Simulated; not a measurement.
**CH3GeNO (Ge(NCO)H3): MRCISD+Q(2,2)/cc-pVDZ-DK (sfX2C, accuracy low, paw set gaussian, start density atoms)**

Aim: the energy change on altering one bond length of CH3GeNO (Ge(NCO)H3) at MRCISD+Q(2,2)/cc-pVDZ-DK (sfX2C, accuracy low, paw set gaussian, start density atoms), from 2 runs. 

The calculation is run with an electronic-structure code.

4 further runs of the same task are left out: 4 set aside as unsound or not needed.

### Step 1. The system as given

The species is CH3GeNO (7 atoms), meant as a singlet with charge 0. SMILES: `[H][Ge]([H])([H])[N]=C=O`. The shape comes from GFN2-xTB, which is rough for such elements, and wasn't checked as a minimum.

Bond lengths: Ge1–N2 1.782 Å, N2–C3 1.188 Å, C3–O4 1.156 Å, Ge1–H5 1.493 Å, Ge1–H6 1.492 Å, Ge1–H7 1.493 Å. Angles: Ge1–N2–C3 178.1°, N2–C3–O4 179.6°, N2–Ge1–H5 106.2°, N2–Ge1–H6 105.8°, N2–Ge1–H7 106.1°, H5–Ge1–H6 112.7°, H5–Ge1–H7 112.6°, H6–Ge1–H7 112.7°.

### Step 2. A single-point energy at MRCISD+Q(2,2)/cc-pVDZ-DK (sfX2C, accuracy low, paw set gaussian, start density atoms)

The input, in.yaml:

```yaml
crystal:
  periodic: [false, false, false]
  atoms:
    - {symbol: Ge, position_ang: [-0.002130, -0.000720, -1.090820]}
    - {symbol: "N", position_ang: [-0.014960, 0.019150, 0.690650]}
    - {symbol: C, position_ang: [0.002950, 0.002290, 1.878060]}
    - {symbol: O, position_ang: [0.014580, -0.007750, 3.033490]}
    - {symbol: H, position_ang: [1.434090, -0.001730, -1.497620]}
    - {symbol: H, position_ang: [-0.719520, 1.236410, -1.516950]}
    - {symbol: H, position_ang: [-0.715000, -1.247650, -1.496810]}
basis:
  gaussian:
    orbitals: cc-pVDZ-DK.json
    symmetry_tolerance_ang: 0.05
hamiltonian:
  pseudopotentials:
    relativity: scalar
correlation:
  method: fic_mrcisd_q
  active_space:
    window: {electrons: 2, orbitals: 2}
accuracy: low
output:
  orbitals: {seedname: orbitals}
```

The basis set cc-pVDZ-DK is read from a file made from the Basis Set Exchange's data (not shown).

Run with:

```sh
dft run in.yaml --threads 1 --pin off --max-ram 3480MiB --events-out events.jsonl --progress --plain --runs-dir runs
```

The log of the run:

```text
Warning: RAYON_NUM_THREADS=1 ignored (pool sized by the plan → 1); use --threads N
Functional definition: HF
  name "HF"
  exchange = exact_x
  correlation = 0
848 factors; integrals over basis functions are off by at most 1.1e-3 eV
mean field evaluation 1: about -61660.1183 eV, gradient 3.4e1 eV
mean field evaluation 2: about -61660.2152 eV, gradient 3.4e1 eV
mean field evaluation 4: about -61662.5789 eV, gradient 3.0e0 eV
mean field evaluation 8: about -61662.6113 eV, gradient 2.8e-1 eV
mean field evaluation 16: about -61662.6115 eV, gradient 1.3e-6 eV
mean field -61662.61154982 eV, -2266.0591780366 hartree, gradient 1.3e-6 eV, S^2 0.000000; 0 other end points of the search recorded, 0 dependent functions left out
reference -61662.61154982 eV, -2266.0591780366 hartree; 28, 28 occupied and 56, 56 virtual orbitals, 848 factors
state -61663.05362419 eV, -2266.0754239702 hartree
contracted CI cycle   1: correlation 0.00000000 eV, 0.0000000000 hartree, residual 3.92e1 eV
contracted CI cycle   2: correlation -13.29504574 eV, -0.4885839193 hartree, residual 6.40e0 eV
contracted CI cycle   3: correlation -13.74089831 eV, -0.5049686991 hartree, residual 1.53e0 eV
contracted CI cycle   4: correlation -13.76806293 eV, -0.5059669804 hartree, residual 4.35e-1 eV
contracted CI cycle   5: correlation -13.77066995 eV, -0.5060627867 hartree, residual 1.59e-1 eV
contracted CI cycle   6: correlation -13.77097390 eV, -0.5060739565 hartree, residual 5.40e-2 eV
contracted CI cycle   7: correlation -13.77101194 eV, -0.5060753543 hartree, residual 1.76e-2 eV
contracted CI cycle   8: correlation -13.77101588 eV, -0.5060754993 hartree, residual 5.35e-3 eV
contracted CI cycle   9: correlation -13.77101624 eV, -0.5060755124 hartree, residual 1.53e-3 eV
state -61663.05362419 eV, -2266.0754239702 hartree; corrected -61678.88696715 eV, -2266.6572885918 hartree
Total energy: -61678.88696715 eV, -2266.6572885918 hartree
Relativity: scalar
```

Wall time 48 s (1 thread of Intel Xeon at 2.70GHz, shared host).

### Step 3. The distorted shape at the same level

The input, in.yaml:

```yaml
crystal:
  periodic: [false, false, false]
  atoms:
    - {symbol: Ge, position_ang: [-0.006782, 0.003296, -1.552947]}
    - {symbol: "N", position_ang: [-0.019612, 0.023166, 0.228523]}
    - {symbol: C, position_ang: [-0.001702, 0.006306, 1.415933]}
    - {symbol: O, position_ang: [0.014580, -0.007750, 3.033490]}
    - {symbol: H, position_ang: [1.429438, 0.002286, -1.959747]}
    - {symbol: H, position_ang: [-0.724172, 1.240426, -1.979077]}
    - {symbol: H, position_ang: [-0.719652, -1.243634, -1.958937]}
basis:
  gaussian:
    orbitals: cc-pVDZ-DK.json
    symmetry_tolerance_ang: 0.05
hamiltonian:
  pseudopotentials:
    relativity: scalar
correlation:
  method: fic_mrcisd_q
  active_space:
    window: {electrons: 2, orbitals: 2}
accuracy: low
output:
  orbitals: {seedname: orbitals}
```

The basis set cc-pVDZ-DK is read from a file made from the Basis Set Exchange's data (not shown).

Run with:

```sh
dft run in.yaml --threads 1 --pin off --max-ram 3480MiB --events-out events.jsonl --progress --plain --runs-dir runs
```

The log of the run:

```text
Warning: RAYON_NUM_THREADS=1 ignored (pool sized by the plan → 1); use --threads N
[... 4 set-up lines as earlier in the session ...]
848 factors; integrals over basis functions are off by at most 1.2e-3 eV
mean field evaluation 1: about -61653.9681 eV, gradient 4.1e1 eV
mean field evaluation 2: about -61654.0498 eV, gradient 4.1e1 eV
mean field evaluation 4: about -61658.4082 eV, gradient 5.4e0 eV
mean field evaluation 8: about -61658.5908 eV, gradient 1.3e0 eV
mean field evaluation 16: about -61658.6065 eV, gradient 2.0e-6 eV
mean field -61658.60647710 eV, -2265.9119943288 hartree, gradient 2.0e-6 eV, S^2 0.000000; 0 other end points of the search recorded, 0 dependent functions left out
reference -61658.60647710 eV, -2265.9119943288 hartree; 28, 28 occupied and 56, 56 virtual orbitals, 848 factors
state -61659.40486028 eV, -2265.9413343696 hartree
contracted CI cycle   1: correlation 0.00000000 eV, 0.0000000000 hartree, residual 3.79e1 eV
contracted CI cycle   2: correlation -13.11195524 eV, -0.4818554675 hartree, residual 6.82e0 eV
contracted CI cycle   3: correlation -13.66678527 eV, -0.5022450950 hartree, residual 1.75e0 eV
contracted CI cycle   4: correlation -13.70548640 eV, -0.5036673353 hartree, residual 5.27e-1 eV
contracted CI cycle   5: correlation -13.70993267 eV, -0.5038307328 hartree, residual 1.91e-1 eV
contracted CI cycle   6: correlation -13.71046825 eV, -0.5038504147 hartree, residual 6.95e-2 eV
contracted CI cycle   7: correlation -13.71054757 eV, -0.5038533297 hartree, residual 2.87e-2 eV
contracted CI cycle   8: correlation -13.71056054 eV, -0.5038538065 hartree, residual 9.97e-3 eV
contracted CI cycle   9: correlation -13.71056202 eV, -0.5038538608 hartree, residual 3.34e-3 eV
contracted CI cycle  10: correlation -13.71056218 eV, -0.5038538668 hartree, residual 1.19e-3 eV
state -61659.40486028 eV, -2265.9413343696 hartree; corrected -61675.36887526 eV, -2266.5280010993 hartree
state -61659.19229961 eV, -2265.9335229090 hartree
contracted CI cycle   1: correlation 0.00000000 eV, 0.0000000000 hartree, residual 3.79e1 eV
contracted CI cycle   2: correlation -13.22691665 eV, -0.4860802214 hartree, residual 6.75e0 eV
contracted CI cycle   3: correlation -13.77474321 eV, -0.5062124760 hartree, residual 1.66e0 eV
contracted CI cycle   4: correlation -13.81390389 eV, -0.5076516044 hartree, residual 6.01e-1 eV
contracted CI cycle   5: correlation -13.82062732 eV, -0.5078986860 hartree, residual 2.95e-1 eV
contracted CI cycle   6: correlation -13.82187891 eV, -0.5079446812 hartree, residual 1.03e-1 eV
contracted CI cycle   7: correlation -13.82203748 eV, -0.5079505085 hartree, residual 3.64e-2 eV
contracted CI cycle   8: correlation -13.82205696 eV, -0.5079512245 hartree, residual 1.23e-2 eV
contracted CI cycle   9: correlation -13.82205937 eV, -0.5079513128 hartree, residual 4.41e-3 eV
contracted CI cycle  10: correlation -13.82205966 eV, -0.5079513237 hartree, residual 1.49e-3 eV
state -61659.19229961 eV, -2265.9335229090 hartree; corrected -61675.35963918 eV, -2266.5276616795 hartree
state -61659.40486028 eV, -2265.9413343696 hartree; corrected -61675.36887526 eV, -2266.5280010993 hartree
the orbitals are reached from a further start. From the first start the search ends at -61659.19229884 eV, -2265.9335228806 hartree
Total energy: -61675.36887526 eV, -2266.5280010993 hartree
Relativity: scalar
```

Run time: 35 s. Hardware: 1 thread of Intel Xeon at 2.70GHz, shared host.

### Step 4. Results

Level: MRCISD+Q(2,2)/cc-pVDZ-DK (sfX2C, accuracy low, paw set gaussian, start density atoms).

| quantity | value |
| --- | --- |
| first shape: total energy | -2266.65729 Eh |
| distorted shape: total energy | -2266.52800 Eh |
| energy change with the C3–O4 bond stretched from 1.156 to 1.618 Å | 3.518 eV |

In words: With the C3–O4 bond stretched from 1.156 to 1.618 Å the energy rises by 3.52 eV (81 kcal/mol). The first shape isn't relaxed at this level, so the change isn't measured from a minimum. The accuracy setting (first shape) is loose, so the last digits carry no meaning. The accuracy setting (distorted shape) is loose, so the last digits carry no meaning.
